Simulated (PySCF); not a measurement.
# C2H9BSSi: core binding energies at several levels of theory, part 3 of 4

PySCF 2.14.0. Atoms count from 0. Earlier steps stand in the parts before.

## Step 7: Core holes by ΔSCF: HF, X2C

Job settings and geometry (Å):

```
{"job": {"kind": "xps", "xc": "HF"}, "charge": 0, "multiplicity": 1}
B     -0.762342     1.395250    -0.078465
Si    -0.559425    -0.188572     1.059145
C     -1.658345    -1.705960     1.013382
S      0.509347     0.066263    -0.926553
C      2.141322     0.656972    -0.394510
H     -0.186184     2.428381     0.173449
H     -1.767168     1.409152    -0.755027
H      0.551247    -0.373762     2.044746
H     -2.299117    -1.688325     0.119669
H     -2.316654    -1.704453     1.897650
H     -1.074614    -2.638057     1.022127
H      2.497667     1.377273    -1.143176
H      2.074429     1.155232     0.581574
H      2.831819    -0.194754    -0.336924
```

Method: delta-SCF UKS HF, pcX-2 on the ionised atom, pcseg-1 elsewhere, spin-free X2C.

The program printed:

```text
ground state, core basis on atom 0 (B), 154 functions
  cycle   1  E = -793.53872752  |g| = 3.84e-01
  cycle   2  E = -793.59643774  |g| = 1.48e-01
  cycle   3  E = -793.60328408  |g| = 4.90e-02
  cycle   4  E = -793.60433810  |g| = 7.18e-03
  cycle   5  E = -793.60436579  |g| = 2.54e-03
  cycle   6  E = -793.60436985  |g| = 7.05e-04
  cycle   7  E = -793.60437029  |g| = 1.95e-04
  E(ground) = -793.60437029 Eh
hole in B 1s of atom 0
  cycle   1  E = -786.03263388  |g| = 1.16e+00
  cycle   2  E = -786.28888575  |g| = 6.31e-01
  cycle   3  E = -786.46799556  |g| = 1.21e-01
  cycle   4  E = -786.47643932  |g| = 2.48e-02
  cycle   5  E = -786.47718577  |g| = 1.50e-02
  cycle   6  E = -786.47777358  |g| = 1.03e-02
  cycle   7  E = -786.47828237  |g| = 5.70e-03
  cycle   8  E = -786.47846684  |g| = 3.52e-03
  cycle   9  E = -786.47851215  |g| = 2.38e-03
  cycle  10  E = -786.47853643  |g| = 1.40e-03
  cycle  11  E = -786.47855008  |g| = 8.48e-04
  cycle  12  E = -786.47855621  |g| = 7.51e-04
  cycle  13  E = -786.47856070  |g| = 7.85e-04
  cycle  14  E = -786.47855211  |g| = 6.60e-04
  cycle  15  E = -786.47853964  |g| = 6.72e-04
  cycle  16  E = -786.47853983  |g| = 6.00e-04
  cycle  17  E = -786.47853847  |g| = 4.97e-04
  E(ion) = -786.47853847 Eh   <S^2> = 0.8334   hole on atom = 1.000   binding energy = 193.904 eV
ground state, core basis on atom 1 (Si), 165 functions
  cycle   1  E = -793.67865276  |g| = 7.24e-02
  cycle   2  E = -793.67883735  |g| = 6.09e-03
  cycle   3  E = -793.67884591  |g| = 1.57e-03
  cycle   4  E = -793.67884689  |g| = 5.57e-04
  cycle   5  E = -793.67884708  |g| = 1.48e-04
  E(ground) = -793.67884708 Eh
hole in Si 1s of atom 1
  cycle   1  E = -724.73148879  |g| = 4.32e+00
  cycle   2  E = -725.64419740  |g| = 1.06e+00
  cycle   3  E = -725.78795459  |g| = 1.47e-01
  cycle   4  E = -725.79799559  |g| = 4.37e-02
  cycle   5  E = -725.79920152  |g| = 7.28e-03
  cycle   6  E = -725.79928654  |g| = 3.71e-03
  cycle   7  E = -725.79931947  |g| = 2.51e-03
  cycle   8  E = -725.79934795  |g| = 1.82e-03
  cycle   9  E = -725.79937307  |g| = 1.22e-03
  cycle  10  E = -725.79938731  |g| = 6.97e-04
  cycle  11  E = -725.79939177  |g| = 3.69e-04
  E(ion) = -725.79939177 Eh   <S^2> = 0.7610   hole on atom = 1.000   binding energy = 1847.094 eV
hole in Si 2p of atom 1
  cycle   1  E = -789.44144582  |g| = 1.21e+00
  cycle   2  E = -789.71415916  |g| = 4.61e-01
  cycle   3  E = -789.77443476  |g| = 5.72e-02
  cycle   4  E = -789.77677183  |g| = 2.24e-02
  cycle   5  E = -789.77736543  |g| = 1.03e-02
  cycle   6  E = -789.77771412  |g| = 7.85e-03
  cycle   7  E = -789.77802892  |g| = 5.65e-03
  cycle   8  E = -789.77832436  |g| = 2.44e-03
  cycle   9  E = -789.77837127  |g| = 9.47e-04
  cycle  10  E = -789.77837496  |g| = 4.86e-04
  E(ion) = -789.77837496 Eh   <S^2> = 0.8189   hole on atom = 1.002   binding energy = 106.137 eV
  2p3/2 = 105.895 eV   2p1/2 = 106.490 eV
ground state, core basis on atom 2 (C), 154 functions
  cycle   1  E = -793.60944688  |g| = 2.43e-02
  cycle   2  E = -793.60951141  |g| = 3.18e-03
  cycle   3  E = -793.60951517  |g| = 1.13e-03
  cycle   4  E = -793.60951565  |g| = 3.33e-04
  E(ground) = -793.60951565 Eh
hole in C 1s of atom 2
  cycle   1  E = -782.37988018  |g| = 1.49e+00
  cycle   2  E = -782.74306377  |g| = 7.65e-01
  cycle   3  E = -782.93802314  |g| = 9.93e-02
  cycle   4  E = -782.94237803  |g| = 2.09e-02
  cycle   5  E = -782.94294466  |g| = 1.32e-02
  cycle   6  E = -782.94329193  |g| = 6.43e-03
  cycle   7  E = -782.94339403  |g| = 1.91e-03
  cycle   8  E = -782.94340215  |g| = 5.57e-04
  cycle   9  E = -782.94340269  |g| = 2.56e-04
  E(ion) = -782.94340269 Eh   <S^2> = 0.7849   hole on atom = 1.000   binding energy = 290.240 eV
ground state, core basis on atom 3 (S), 165 functions
  cycle   1  E = -793.74925106  |g| = 9.92e-02
  cycle   2  E = -793.74952897  |g| = 9.98e-03
  cycle   3  E = -793.74954958  |g| = 3.61e-03
  cycle   4  E = -793.74955367  |g| = 1.05e-03
  cycle   5  E = -793.74955441  |g| = 2.90e-04
  E(ground) = -793.74955441 Eh
hole in S 1s of atom 3
  cycle   1  E = -701.49351087  |g| = 5.05e+00
  cycle   2  E = -702.50733697  |g| = 1.19e+00
  cycle   3  E = -702.68340795  |g| = 1.64e-01
  cycle   4  E = -702.69312836  |g| = 3.43e-02
  cycle   5  E = -702.69367237  |g| = 5.97e-03
  cycle   6  E = -702.69371662  |g| = 2.90e-03
  cycle   7  E = -702.69372831  |g| = 1.44e-03
  cycle   8  E = -702.69373401  |g| = 6.83e-04
  cycle   9  E = -702.69373561  |g| = 2.81e-04
  E(ion) = -702.69373561 Eh   <S^2> = 0.7545   hole on atom = 1.000   binding energy = 2477.755 eV
hole in S 2p of atom 3
  cycle   1  E = -787.09946842  |g| = 1.50e+00
  cycle   2  E = -787.45205753  |g| = 5.98e-01
  cycle   3  E = -787.53965124  |g| = 4.27e-02
  cycle   4  E = -787.54106668  |g| = 1.76e-02
  cycle   5  E = -787.54135215  |g| = 7.55e-03
  cycle   6  E = -787.54146291  |g| = 4.36e-03
  cycle   7  E = -787.54150997  |g| = 2.19e-03
  cycle   8  E = -787.54152647  |g| = 7.57e-04
  cycle   9  E = -787.54152813  |g| = 3.01e-04
  E(ion) = -787.54152813 Eh   <S^2> = 0.7671   hole on atom = 1.001   binding energy = 168.929 eV
  2p3/2 = 168.518 eV   2p1/2 = 169.702 eV
ground state, core basis on atom 4 (C), 154 functions
  cycle   1  E = -793.61015310  |g| = 2.51e-02
  cycle   2  E = -793.61023230  |g| = 5.34e-03
  cycle   3  E = -793.61024137  |g| = 2.14e-03
  cycle   4  E = -793.61024329  |g| = 5.98e-04
  cycle   5  E = -793.61024359  |g| = 1.32e-04
  E(ground) = -793.61024359 Eh
hole in C 1s of atom 4
  cycle   1  E = -782.33413998  |g| = 1.49e+00
  cycle   2  E = -782.66020409  |g| = 8.31e-01
  cycle   3  E = -782.89458458  |g| = 1.18e-01
  cycle   4  E = -782.90123820  |g| = 2.55e-02
  cycle   5  E = -782.90201926  |g| = 1.62e-02
  cycle   6  E = -782.90259893  |g| = 8.89e-03
  cycle   7  E = -782.90284762  |g| = 3.46e-03
  cycle   8  E = -782.90288653  |g| = 1.37e-03
  cycle   9  E = -782.90289203  |g| = 7.05e-04
  cycle  10  E = -782.90289379  |g| = 3.80e-04
  E(ion) = -782.90289379 Eh   <S^2> = 0.8005   hole on atom = 1.000   binding energy = 291.362 eV
```

Run time: 38 s. Hardware: 1 thread of Arm Neoverse V1, shared host; peak memory 0.58 GiB.

The holes in one table. −ε is the ground-state orbital energy:

| hole | stands for | ΔSCF (eV; 2p as the shell's mean) | −ε (eV) | ⟨S²⟩ |
| --- | --- | --- | --- | --- |
| B1s on B0 | B0 | 193.90 | 206.0 | 0.833 |
| Si1s on Si1 | Si1 | 1847.09 | 1876.2 | 0.761 |
| Si2p on Si1 | Si1 | 106.09 | 115.3 | 0.819 |
| C1s on C2 | C2 | 290.24 | 305.6 | 0.785 |
| S1s on S3 | S3 | 2477.76 | 2510.4 | 0.755 |
| S2p on S3 | S3 | 168.91 | 180.9 | 0.767 |
| C1s on C4 | C4 | 291.36 | 306.8 | 0.800 |

With the spin-orbit splitting: Si1 2p3/2 105.89, 2p1/2 106.49 eV; S3 2p3/2 168.52, 2p1/2 169.70 eV. The table gives each 2p level as the mean over the whole 2p shell (two parts 2p3/2, one part 2p1/2), which differs a little from the single hole in the log.

## Step 8: Core holes by ΔSCF: SCAN, X2C

The job, as its differences from that of step 7:

```diff
@@ -1,2 +1,2 @@
-{"job": {"kind": "xps", "xc": "HF"}, "charge": 0, "multiplicity": 1}
+{"job": {"kind": "xps", "basis": "pcX-1"}, "charge": 0, "multiplicity": 1}
 B     -0.762342     1.395250    -0.078465
```

Method: delta-SCF UKS SCAN, pcX-1 on the ionised atom, pcseg-1 elsewhere, spin-free X2C.

The program printed:

```text
ground state, core basis on atom 0 (B), 133 functions
  cycle   1  E = -795.55297642  |g| = 5.05e-01
  cycle   2  E = -795.49709081  |g| = 6.32e-01
  cycle   3  E = -795.63237536  |g| = 6.07e-02
  cycle   4  E = -795.63326187  |g| = 2.60e-02
  cycle   5  E = -795.63340777  |g| = 1.23e-02
  cycle   6  E = -795.63344792  |g| = 3.77e-03
  cycle   7  E = -795.63345271  |g| = 1.03e-03
  cycle   8  E = -795.63345270  |g| = 3.60e-04
  E(ground) = -795.68423099 Eh
hole in B 1s of atom 0
  cycle   1  E = -788.06227451  |g| = 1.17e+00
  cycle   2  E = -786.97765783  |g| = 1.72e+00
  cycle   3  E = -788.40830854  |g| = 3.75e-01
  cycle   4  E = -788.46384512  |g| = 2.35e-01
  cycle   5  E = -788.49888849  |g| = 6.09e-02
  cycle   6  E = -788.50130717  |g| = 1.81e-02
  cycle   7  E = -788.50153200  |g| = 9.71e-03
  cycle   8  E = -788.50161313  |g| = 4.11e-03
  cycle   9  E = -788.50163368  |g| = 2.42e-03
  cycle  10  E = -788.50164245  |g| = 1.27e-03
  cycle  11  E = -788.50164461  |g| = 4.95e-04
  E(ion) = -788.55374102 Eh   <S^2> = 0.7909   hole on atom = 1.000   binding energy = 194.031 eV
ground state, core basis on atom 1 (Si), 145 functions
  cycle   1  E = -795.73053366  |g| = 1.79e-01
  cycle   2  E = -795.73057688  |g| = 2.81e-02
  cycle   3  E = -795.73051388  |g| = 2.24e-02
  cycle   4  E = -795.73064091  |g| = 9.59e-03
  cycle   5  E = -795.73067077  |g| = 7.65e-04
  cycle   6  E = -795.73067013  |g| = 2.03e-04
  E(ground) = -795.73907014 Eh
hole in Si 1s of atom 1
  cycle   1  E = -726.80097909  |g| = 4.35e+00
  cycle   2  E = -726.53542670  |g| = 2.26e+00
  cycle   3  E = -727.05156596  |g| = 1.04e+00
  cycle   4  E = -727.72423610  |g| = 4.51e-01
  cycle   5  E = -727.85072844  |g| = 1.83e-01
  cycle   6  E = -727.87103492  |g| = 6.29e-02
  cycle   7  E = -727.87345538  |g| = 1.52e-02
  cycle   8  E = -727.87357794  |g| = 5.57e-03
  cycle   9  E = -727.87359562  |g| = 2.18e-03
  cycle  10  E = -727.87359957  |g| = 5.10e-04
  cycle  11  E = -727.87359871  |g| = 3.09e-04
  E(ion) = -727.89042297 Eh   <S^2> = 0.7532   hole on atom = 1.000   binding energy = 1846.256 eV
hole in Si 2p of atom 1
  cycle   1  E = -791.45407143  |g| = 1.24e+00
  cycle   2  E = -790.99735836  |g| = 1.31e+00
  cycle   3  E = -791.62909967  |g| = 4.55e-01
  cycle   4  E = -791.76848946  |g| = 1.75e-01
  cycle   5  E = -791.78674829  |g| = 7.21e-02
  cycle   6  E = -791.79008669  |g| = 1.35e-02
  cycle   7  E = -791.79018039  |g| = 5.85e-03
  cycle   8  E = -791.79020011  |g| = 2.02e-03
  cycle   9  E = -791.79020325  |g| = 7.33e-04
  cycle  10  E = -791.79020310  |g| = 3.42e-04
  E(ion) = -791.81011631 Eh   <S^2> = 0.7551   hole on atom = 1.002   binding energy = 106.912 eV
  2p3/2 = 106.591 eV   2p1/2 = 107.226 eV
ground state, core basis on atom 2 (C), 133 functions
  cycle   1  E = -795.63347607  |g| = 4.61e-02
  cycle   2  E = -795.63304483  |g| = 5.77e-02
  cycle   3  E = -795.63401609  |g| = 6.60e-03
  cycle   4  E = -795.63402599  |g| = 4.01e-03
  cycle   5  E = -795.63403161  |g| = 8.60e-04
  cycle   6  E = -795.63403168  |g| = 1.91e-04
  E(ground) = -795.68367409 Eh
hole in C 1s of atom 2
  cycle   1  E = -784.39470850  |g| = 1.50e+00
  cycle   2  E = -783.71470282  |g| = 1.76e+00
  cycle   3  E = -784.88613565  |g| = 3.77e-01
  cycle   4  E = -784.91602344  |g| = 2.52e-01
  cycle   5  E = -784.96263223  |g| = 5.52e-02
  cycle   6  E = -784.96433245  |g| = 2.31e-02
  cycle   7  E = -784.96468825  |g| = 4.76e-03
  cycle   8  E = -784.96470655  |g| = 1.79e-03
  cycle   9  E = -784.96470801  |g| = 9.16e-04
  cycle  10  E = -784.96470864  |g| = 5.92e-04
  cycle  11  E = -784.96470919  |g| = 1.60e-04
  E(ion) = -785.01324439 Eh   <S^2> = 0.7673   hole on atom = 1.000   binding energy = 290.357 eV
ground state, core basis on atom 3 (S), 145 functions
  cycle   1  E = -795.77985627  |g| = 2.63e-01
  cycle   2  E = -795.77910240  |g| = 6.85e-02
  cycle   3  E = -795.77765902  |g| = 9.69e-02
  cycle   4  E = -795.78055364  |g| = 7.49e-03
  cycle   5  E = -795.78056457  |g| = 3.76e-03
  cycle   6  E = -795.78056969  |g| = 1.96e-04
  E(ground) = -795.81452174 Eh
hole in S 1s of atom 3
  cycle   1  E = -703.52192440  |g| = 5.08e+00
  cycle   2  E = -703.62156037  |g| = 2.25e+00
  cycle   3  E = -703.83879249  |g| = 1.24e+00
  cycle   4  E = -704.68569065  |g| = 3.38e-01
  cycle   5  E = -704.74846439  |g| = 8.70e-02
  cycle   6  E = -704.75203811  |g| = 3.57e-02
  cycle   7  E = -704.75272678  |g| = 7.52e-03
  cycle   8  E = -704.75274481  |g| = 4.96e-03
  cycle   9  E = -704.75275951  |g| = 7.89e-04
  cycle  10  E = -704.75275969  |g| = 2.39e-04
  E(ion) = -704.77931020 Eh   <S^2> = 0.7516   hole on atom = 1.000   binding energy = 2477.194 eV
hole in S 2p of atom 3
  cycle   1  E = -789.07250795  |g| = 1.52e+00
  cycle   2  E = -788.79760237  |g| = 1.40e+00
  cycle   3  E = -789.44434010  |g| = 3.64e-01
  cycle   4  E = -789.52098452  |g| = 1.06e-01
  cycle   5  E = -789.52711956  |g| = 3.61e-02
  cycle   6  E = -789.52779378  |g| = 1.15e-02
  cycle   7  E = -789.52786507  |g| = 3.96e-03
  cycle   8  E = -789.52787567  |g| = 1.72e-03
  cycle   9  E = -789.52787841  |g| = 7.58e-04
  cycle  10  E = -789.52787945  |g| = 2.31e-04
  E(ion) = -789.56850722 Eh   <S^2> = 0.7554   hole on atom = 1.001   binding energy = 169.963 eV
  2p3/2 = 169.408 eV   2p1/2 = 170.639 eV
ground state, core basis on atom 4 (C), 133 functions
  cycle   1  E = -795.63383525  |g| = 5.80e-02
  cycle   2  E = -795.63226698  |g| = 9.10e-02
  cycle   3  E = -795.63466108  |g| = 7.82e-03
  cycle   4  E = -795.63468113  |g| = 3.87e-03
  cycle   5  E = -795.63468722  |g| = 1.22e-03
  cycle   6  E = -795.63468274  |g| = 1.67e-04
  E(ground) = -795.68367475 Eh
hole in C 1s of atom 4
  cycle   1  E = -784.34870020  |g| = 1.50e+00
  cycle   2  E = -782.41820051  |g| = 2.18e+00
  cycle   3  E = -784.51805778  |g| = 7.72e-01
  cycle   4  E = -784.84947968  |g| = 3.39e-01
  cycle   5  E = -784.91440542  |g| = 1.09e-01
  cycle   6  E = -784.92020715  |g| = 2.83e-02
  cycle   7  E = -784.92075379  |g| = 7.07e-03
  cycle   8  E = -784.92079584  |g| = 3.28e-03
  cycle   9  E = -784.92080440  |g| = 1.99e-03
  cycle  10  E = -784.92080992  |g| = 9.07e-04
  cycle  11  E = -784.92080967  |g| = 3.19e-04
  E(ion) = -784.97107904 Eh   <S^2> = 0.7753   hole on atom = 1.000   binding energy = 291.505 eV
```

Wall time 42 s (1 thread of Arm Neoverse V1, shared host); peak memory 0.55 GiB.

Binding energies by hole, beside the orbital energy of the ground state; the difference holds orbital relaxation and, for a density functional, its self-interaction error:

| hole | stands for | ΔSCF (eV; 2p as the shell's mean) | −ε (eV) | ⟨S²⟩ |
| --- | --- | --- | --- | --- |
| B1s on B0 | B0 | 194.03 | 179.1 | 0.791 |
| Si1s on Si1 | Si1 | 1846.26 | 1793.5 | 0.753 |
| Si2p on Si1 | Si1 | 106.80 | 96.4 | 0.755 |
| C1s on C2 | C2 | 290.36 | 273.5 | 0.767 |
| S1s on S3 | S3 | 2477.19 | 2415.5 | 0.752 |
| S2p on S3 | S3 | 169.82 | 158.7 | 0.755 |
| C1s on C4 | C4 | 291.50 | 274.7 | 0.775 |

With the spin-orbit splitting: Si1 2p3/2 106.59, 2p1/2 107.23 eV; S3 2p3/2 169.41, 2p1/2 170.64 eV. The table gives each 2p level as the mean over the whole 2p shell (two parts 2p3/2, one part 2p1/2), which differs a little from the single hole in the log.

(Continued in part 4 of 4.)
